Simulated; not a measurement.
# NiO2 (P-3m1): further runs

Runs on NiO2. Level: PBEsol. Tasks: phonons, elastic constants.

Program: an electronic-structure code. These are calculated values, not measurements. Logs are shortened: lines on timing, memory, paths and dates and some standing lists are left out, and cuts for length are marked.

## 1. The crystal as given

Symmetry: P-3m1, No. 164, trigonal system. The conventional cell has a = 2.799 Å, b = 2.799 Å, c = 4.618 Å, α = 90.00°, β = 90.00°, γ = 120.00°. Around Ni (site symmetry -3m) lie 6 O at 1.88 Å. O (site symmetry 3m) is surrounded by 3 Ni at 1.88 Å.

The cell comes from a database or a generator and needn't be the stable form of this composition.

## 2. Phonons, PBEsol, collinear spin, ferromagnetic start

input.yaml reads:

```yaml
crystal:
  lattice:
    - [2.798781865, 0.0, 0.0]
    - [-1.3993909325, 2.4238161948, 0.0]
    - [0.0, 0.0, 4.618273]
  atoms:
    - { symbol: Ni, position: [0.0, 0.0, 0.5], spin: 1.0 }
    - { symbol: O, position: [0.3333333333, 0.6666666667, 0.293961] }
    - { symbol: O, position: [0.6666666667, 0.3333333333, 0.706039] }
hamiltonian:
  xc: pbesol
  pseudopotentials: { kind: paw }
magnetization:
  spin_polarized: true
kpoints:
  mp_grid: { grid: [10, 10, 6] }
scf:
  occupations: { method: gaussian, width: 0.01 }
phonons:
  method: dfpt
  dielectric: true
  rigid_motions: translations
```

Potentials or basis: built-in PAW.

On the command line:

```bash
> dft run input.yaml --threads 2 --pin off --max-ram 5632MiB --backend cpu --events-out ev --progress --plain --runs-dir out
```

What it wrote:

```text
Warning: RAYON_NUM_THREADS=2 ignored (pool sized by the plan → 2); use --threads N
Engine: dft, aarch64-unknown-linux-gnu
Pseudopotentials: kind: paw
Pseudopotential: Ni, paw, valence charge 18, recommended cutoff 420 eV (normal), Ni.paw
Pseudopotential: O, paw, valence charge 6, recommended cutoff 420 eV (normal), O.paw
Functional definition: PBEsol
  exchange = pbesol_x
  correlation = pbesol_c
Crystal: 3 atoms, lattice volume = 31.329 Å³
Basis set: ecut = 420 eV, 603 PW (Γ), exchange–correlation on 40×40×64 points (8 copies of the dense FFT grid, shifted against one another)
Bands: 20, of which v1, the nominal top of the filled ones, is band 15 counted from 1 (14 counted from 0)
Symmetry: 12 space group operations
Space group: P-3m1 (ITA 164), of the structure as read, at distance tolerance 3.2e-5 Å
Magnetic group: BNS 164.85 (UNI 1315), of the structure as read, at distance tolerance 3.2e-5 Å
k-points: 72 of 600
Non-local potential: Ni, projectors of the file, l = 0: 3, l = 1: 2, l = 2: 3, l = 3: 1
Non-local potential: O, projectors of the file, l = 0: 2, l = 1: 2, l = 2: 1
PAW form: soft (Blöchl's): semilocal exchange-correlation on the pseudo side does not see the compensation charge
PAW frozen core: Ni, regenerated for the run's functional, and the local potential with it (the file was generated under x = pbe(κ = 0.804, μ = 0.2195149727645171), c = pbe(β = 0.06672455060314922))
PAW frozen core: O, regenerated for the run's functional, and the local potential with it (the file was generated under x = pbe(κ = 0.804, μ = 0.2195149727645171), c = pbe(β = 0.06672455060314922))
PAW one-centre angular grid: Ni, 590 points (default); XC on 64 Gauss nodes
PAW one-centre angular grid: O, 110 points (default); XC on 64 Gauss nodes
Initial density: superposition of atomic densities (chi_scale 0.1, normalization cell, long waves kept (reshape's long-wave potential 0.19 eV rms))
Starting moments: Σ|m| = 1 μB on 1 of 3 sites
Initial wavefunctions: pseudopotential atomic-orbital guess
Functional: x = pbesol(κ = 0.804, μ = 0.12345679012345678), c = pbesol(β = 0.046)
SCF 1 converged in 12 iterations: F = -6923.825037 eV  dr2 = 4.16e-9
Bands: 19, of which v1, the nominal top of the filled ones, is band 15 counted from 1 (14 counted from 0)
k-points: 172 of 600 (irreducible under 2 space group operations, time reversal used)
Initial density: read from a saved state, or passed on in memory by an earlier SCF of this step, an earlier step, the calling program or the single point that the run made first
Stability of the state it starts from, as read at its close in the collinear treatment: not read negative (Ritz values of 1 − χ₀K, real part plus size of imaginary part, from 0.65 to 0.75, by its mixing steps under the symmetry group of the SCF that read it); its run was given moments
iter 1 solved again at ethr=9.79e-8 eV; its pass at ethr=3.10e-3 eV (dr2=2.94e-5 eV) is discarded
SCF iter   1: F=—  HF=-6923.825035 eV  |F-HF|=—  |Δ(HF+E_count)|=         —  Δρ=2.11e-6 (↑2.11e-6 ↓2.11e-6)  dr2=5.53e-9  dr2_m=0.00e0  M=0.000 μB ∫|m|=0.000 μB  β_m=0.30  ethr=9.79e-8  ⟨swp⟩=4.1  Hψ=24932  notcnv=0
eigensolver tolerance schedule: the retry pair's looser diagonalisation over-reported the residual by 5306.91 of it (diagonalisation noise at 0.20 of the residual, at the tolerance the schedule requests for it); recorded, not acted on — ethr = c·dr2/N_el stays at c = 1.0e-1
preconditioner: auto → none  [insulator: Δε(μ)=0.913 eV  Ē_g=12.662 eV  σ=0.010 eV  W_gap=1.00  n_scr=8 (ndim 8)  ℏωp=31.1 eV  f_vac=0.198  D(μ)=0.00/eV (n_scr^D=0)  ε∞_Penn≈7.0]
SCF iter   2: F=—  HF=-6923.825037 eV  |F-HF|=—  |Δ(HF+E_count)|=   1.40e-6  Δρ=3.72e-6 (↑3.72e-6 ↓3.72e-6)  dr2=1.39e-8  dr2_m=0.00e0  M=0.000 μB ∫|m|=0.000 μB  β_m=0.30  ethr=1.84e-11  ⟨swp⟩=2.9  Hψ=7449  notcnv=0
SCF iter   3: F=—  HF=-6923.825037 eV  |F-HF|=—  |Δ(HF+E_count)|=   1.54e-9  Δρ=5.13e-7 (↑5.13e-7 ↓5.13e-7)  dr2=2.34e-10  dr2_m=0.00e0  M=0.000 μB ∫|m|=0.000 μB  β_m=0.25  ethr=1.84e-11  ⟨swp⟩=2.0  Hψ=3886  notcnv=0
SCF iter   4: F=-6923.825037 eV  HF=-6923.825037 eV  |F-HF|=4.82e-11  |Δ(HF+E_count)|=  2.82e-11  Δρ=2.50e-7 (↑2.50e-7 ↓2.50e-7)  dr2=6.14e-11  dr2_m=0.00e0  M=0.000 μB ∫|m|=0.000 μB  ethr=1.00e-12  ⟨swp⟩=6.0  Hψ=15080  notcnv=0
SCF 2 converged in 4 iterations: F = -6923.825037 eV  dr2 = 6.14e-11
NSCF: frozen V_eff on 2 k-points
DFPT response loops at Γ: preconditioner auto → none (the input reference at scf.mixing.eps_inf says where Resta's filter doesn't serve); β = 0.30; Broyden in place of MSR1
── the response to a field inside a basis, on 10×10×6 k-points: an SCF that follows is theirs, and a resumed run solves both again ──
Bands: 16, of which v1, the nominal top of the filled ones, is band 15 counted from 1 (14 counted from 0)
k-points: 165 of 600 (irreducible under 4 space group operations)
Initial density: handed on by an earlier stage of this run
Initial wavefunctions: pseudopotential atomic-orbital guess (no wavefunctions were taken with the density)
Eigensolver: Dense (330 Hₖ)
SCF iter   1: F=—  HF=-6923.828931 eV  |F-HF|=—  |Δ(HF+E_count)|=         —  Δρ=4.00e-4 (↑4.00e-4 ↓4.00e-4)  dr2=2.98e-5  dr2_m=5.16e-22  M=0.000 μB ∫|m|=0.000 μB  β_m=0.30  ethr=1.00e-1
preconditioner: auto → none  [insulator: Δε(μ)=0.928 eV  Ē_g=7.171 eV  σ=0.010 eV  W_gap=1.00  n_scr=8 (ndim 8)  ℏωp=31.1 eV  f_vac=0.198  D(μ)=0.00/eV (n_scr^D=0)  ε∞_Penn≈19.8]
SCF iter   2: F=—  HF=-6923.828939 eV  |F-HF|=—  |Δ(HF+E_count)|=   8.24e-6  Δρ=3.35e-4 (↑3.35e-4 ↓3.35e-4)  dr2=5.78e-5  dr2_m=2.60e-22  M=0.000 μB ∫|m|=0.000 μB  β_m=0.41  ethr=9.95e-8
SCF iter   3: F=—  HF=-6923.828961 eV  |F-HF|=—  |Δ(HF+E_count)|=   2.14e-5  Δρ=4.36e-4 (↑4.36e-4 ↓4.36e-4)  dr2=1.59e-4  dr2_m=1.02e-22  M=0.000 μB ∫|m|=0.000 μB  β_m=0.17  ethr=9.95e-8  recentre
SCF iter   4: F=—  HF=-6923.828943 eV  |F-HF|=—  |Δ(HF+E_count)|=   1.76e-5  Δρ=1.37e-4 (↑1.37e-4 ↓1.37e-4)  dr2=3.09e-6  dr2_m=8.02e-23  M=0.000 μB ∫|m|=0.000 μB  β_m=0.35  ethr=9.95e-8
SCF iter   5: F=-6923.828947 eV  HF=-6923.828947 eV  |F-HF|=2.03e-8  |Δ(HF+E_count)|=   3.82e-6  Δρ=1.20e-5 (↑1.20e-5 ↓1.20e-5)  dr2=6.71e-8  dr2_m=1.06e-24  M=0.000 μB ∫|m|=0.000 μB  ethr=1.03e-8
SCF 1 converged in 5 iterations: F = -6923.828947 eV  dr2 = 6.71e-8
DFPT response loops at Γ: mixed as the last ones told, above
SCF converged after 4 iterations
Magnetization: 0.0000 μB (15.0000 up, 15.0000 down)
Absolute magnetization: 0.0000 μB (∫|ρ↑−ρ↓|)
Spin contamination: 0.0000 ħ² per cell (⟨S²⟩ above its minimum at these occupations)
Per-site moments (μB) at R_I (Å): [(0.0, 0.7735333730568066), (0.0, 0.7735333730568067), (0.0, 0.7735333730568066)]
Free energy (F): -6923.825037 eV
Harris-Foulkes:  -6923.825037 eV  (|F-HF|=4.82e-11)
Internal energy: -6923.825037 eV  (E = F + TS)
E sigma→0 (E₀):  -6923.825037 eV
Fermi energy:    7.670267 eV
--- Per-component energies (eV) ---
  E_band       = -504.367064
  E_kinetic    = 622.389691
  E_local      = -6056.246995  (includes V_loc(G=0)·N_el)
  E_nonlocal   = 723.553089
  E_hartree    = 2536.812589
  E_xc         = -228.545764
  E_vxc        = -294.106949  (∫ρ·V_xc dr)
  E_paw        = -1887.725640  (= ΣΔE_a)
  E_vpaw       = -573.585594  (= ΣTr[D̂ρ^β])
  E_aug_tail   = 0.004703  (compensation charges beyond the density's cutoff)
  E_ewald      = -2634.334574
  E_core_change = 0.267865  (= ΣΔE_core)
  E_smearing   = -0.000000  (= −TS)
  E_closure    = 0.000000  (closes the sum)
  Σ components = -6923.825037   (vs F -6923.825037, Δ=0.00e0)
--- Band table (eV; the first three rows and the last of 344) ---
  k-point 0 ↑: bands = ["-96.6795", "-57.2532", "-57.2532", "-56.9947", "-12.3708", "-9.9022", "1.3622", "1.7042", "1.7042", "5.1074", "5.1074", "6.1270", "6.1270", "6.4522", "6.8043", "9.3980", "9.3980", "14.7571", "18.1255"]
  k-point 1 ↑: bands = ["-96.6795", "-57.2532", "-57.2532", "-56.9947", "-12.3441", "-9.9505", "1.5143", "1.7062", "1.7062", "5.1067", "5.1067", "6.0592", "6.1171", "6.1171", "6.9647", "9.4078", "9.4078", "15.0903", "18.0466"]
  k-point 2 ↑: bands = ["-96.6795", "-57.2532", "-57.2532", "-56.9947", "-12.2879", "-10.0495", "1.7108", "1.7108", "1.8645", "5.1053", "5.1053", "5.4533", "6.0989", "6.0989", "7.0774", "9.4284", "9.4284", "15.9289", "17.6955"]
  k-point 171 ↓: bands = ["-96.6748", "-57.2962", "-57.2741", "-56.9872", "-10.6386", "-10.1370", "1.2747", "1.7176", "2.6816", "3.3913", "3.5398", "5.0053", "5.6905", "6.0100", "6.7881", "8.5059", "8.8405", "19.8739", "21.2498"]
--- Phonons (Γ-DFPT): 4 representative perturbations + reference, on 172 of 600 k-points (Σ response iterations 12) ---
  k mesh reduced under 2 symmetry operations, with k and −k counted as one. Each operation leaves every solved perturbation unchanged. A smaller set is not considered because the run solves the response to a homogeneous field
  ASR residual: 2.472e-4 → 0.000e0 eV/Å²; symmetrization residual: 3.716e-6 eV/Å²
  ASR residual per site (eV/Å²): 2.14e-4 2.47e-4 2.47e-4
  Γ frequencies (cm⁻¹): 0.00 0.00 0.00 471.62 471.62 550.64 550.64 553.96 634.47
  ε∞ (high-frequency dielectric tensor):
       15.275123     0.000000     0.000000
        0.000000    15.275123     0.000000
        0.000000     0.000000     4.243590
  ε⁰ (static dielectric tensor: ions relaxed, cell fixed):
       18.708051    -0.000000     0.000000
       -0.000000    18.708051    -0.000000
        0.000000    -0.000000     4.290335
  ε⁰ − ε∞ (ionic part):
        3.432928    -0.000000    -0.000000
       -0.000000     3.432928    -0.000000
       -0.000000    -0.000000     0.046745
  softest optical mode at Γ: 471.62 cm⁻¹; the repairs (sum rule, projections) moved no ω² at Γ by more than (2.18 cm⁻¹)²
  Born effective charges Z* (e; rows j = field, columns β = displacement):
    site 0:
         3.70458    0.00000    0.00000
         0.00000    3.70458    0.00000
         0.00000   -0.00000    0.49810
    site 1:
        -1.85229    0.00000   -0.00000
        -0.00000   -1.85229    0.00000
         0.00000   -0.00000   -0.24905
    site 2:
        -1.85229    0.00000   -0.00000
        -0.00000   -1.85229    0.00000
         0.00000    0.00000   -0.24905
  Z* charge neutrality: 1.067e-3 e pre-enforcement
  solved inside a basis spanned on kpoints, on 10×10×6 k-points, its susceptibility summed on 14×14×8: ε∞ is read to err by 4.5e-2, Z* by 2.0e-2 e (field_mesh: kpoints solves on kpoints); Z* is corrected for what the basis lacks
  optical modes at Γ without the LO–TO term, one row a degenerate level:
      ω (cm⁻¹)  modes    IR ((D/Å)²/amu)
        471.62      2             0.0000
        550.64      2            30.5791
        553.96      1             0.0000
        634.47      1             0.2764
  optical modes at Γ + LO–TO along q̂ = [1.0000, 0.0000, 0.0000]:
      ω (cm⁻¹)  modes    IR ((D/Å)²/amu)
        471.62      2             0.0000
        550.64      1            15.2895
        553.96      1             0.0000
        609.39      1            15.2895
        634.47      1             0.2764
  optical modes at Γ + LO–TO along q̂ = [0.0000, 1.0000, 0.0000]:
      ω (cm⁻¹)  modes    IR ((D/Å)²/amu)
        471.62      2             0.0000
        550.64      1            15.2895
        553.96      1             0.0000
        609.39      1            15.2895
        634.47      1             0.2764
  optical modes at Γ + LO–TO along q̂ = [0.0000, 0.0000, 1.0000]:
      ω (cm⁻¹)  modes    IR ((D/Å)²/amu)
        471.62      2             0.0000
        550.64      2            30.5791
        553.96      1             0.0000
        637.96      1             0.2764
```

Run time: 2.5 min. Hardware: 2 threads of Arm Neoverse V2, shared host; peak memory 1.7 GiB.

Results:

| Item | Value |
| --- | --- |
| Free energy | -6923.8250 eV |
| Band gap on the k mesh | 0.91 eV, indirect (least direct gap 1.23 eV) |
| Net moment | 0.00 μB per cell |
| Absolute moment | 0.00 μB per cell |
| Electronic dielectric tensor (diagonal) | 15.28, 15.28, 4.24 |
| Born charges (mean of the diagonal) | Ni +2.64; O -1.32 e |
| Highest phonon frequency at Γ, LO-TO splitting left out | 634 cm⁻¹ |
| Static dielectric tensor (diagonal) | 18.71, 18.71, 4.29 |

Levels at points of the mesh, in eV from the valence-band top:
Spin up:
| k point | band 13 | band 14 | band 15 | band 16 | band 17 | band 18 |
| --- | --- | --- | --- | --- | --- | --- |
| (0.00, 0.00, 0.00) | -1.09 | -0.76 | -0.41 | 2.18 | 2.18 | 7.54 |
| (0.00, 0.00, -0.50) | -1.13 | -1.13 | -0.11 | 2.22 | 2.22 | 9.64 |
| (0.00, -0.50, 0.00) | -1.70 | -1.64 | -1.00 | 1.56 | 2.13 | 12.32 |
| (0.00, -0.50, -0.50) | -1.67 | -1.60 | -1.08 | 1.57 | 2.05 | 11.61 |
| (-0.50, 0.00, 0.00) | -1.70 | -1.64 | -1.00 | 1.56 | 2.13 | 12.32 |
| (-0.50, 0.00, -0.50) | -1.67 | -1.60 | -1.08 | 1.57 | 2.05 | 11.61 |
Spin down:
| k point | band 12 | band 13 | band 14 | band 15 | band 16 | band 17 | band 18 | band 19 |
| --- | --- | --- | --- | --- | --- | --- | --- | --- |
| (0.00, 0.00, 0.00) | -1.09 | -1.09 | -0.76 | -0.41 | 2.18 | 2.18 | 7.54 | 10.91 |
| (0.00, 0.00, -0.50) | -2.07 | -1.13 | -1.13 | -0.11 | 2.22 | 2.22 | 9.64 | 9.79 |
| (0.00, -0.50, 0.00) | -2.21 | -1.70 | -1.64 | -1.00 | 1.56 | 2.13 | 12.32 | 13.20 |
| (0.00, -0.50, -0.50) | -1.71 | -1.67 | -1.60 | -1.08 | 1.57 | 2.05 | 11.61 | 12.73 |
| (-0.50, 0.00, 0.00) | -2.21 | -1.70 | -1.64 | -1.00 | 1.56 | 2.13 | 12.32 | 13.20 |
| (-0.50, 0.00, -0.50) | -1.71 | -1.67 | -1.60 | -1.08 | 1.57 | 2.05 | 11.61 | 12.73 |

Phonon frequencies in cm⁻¹ (negative: imaginary):
| q point | frequencies |
| --- | --- |
| (0.000, 0.000, 0.000) | 0 0 0 472 472 551 551 554 634 |

Electronic dielectric tensor:
```
15.28  0.00  0.00
 0.00 15.28  0.00
 0.00  0.00  4.24
```

Born effective charge tensors (e):
atom 1, Ni
```
3.70 0.00 0.00
0.00 3.70 0.00
0.00 0.00 0.50
```
atom 2, O
```
-1.85  0.00  0.00
 0.00 -1.85  0.00
 0.00  0.00 -0.25
```
atom 3, O
```
-1.85  0.00  0.00
 0.00 -1.85  0.00
 0.00  0.00 -0.25
```

Static dielectric tensor, electrons and zone-centre modes:
```
18.71  0.00  0.00
 0.00 18.71  0.00
 0.00  0.00  4.29
```

Caveat: the PAW data sets come from PBE, with cores solved anew for the run's functional, which leaves a small shift of forces and pressure. PBEsol gaps usually lie below the measured ones, often by a third to a half.

[end of part 1 of 2]
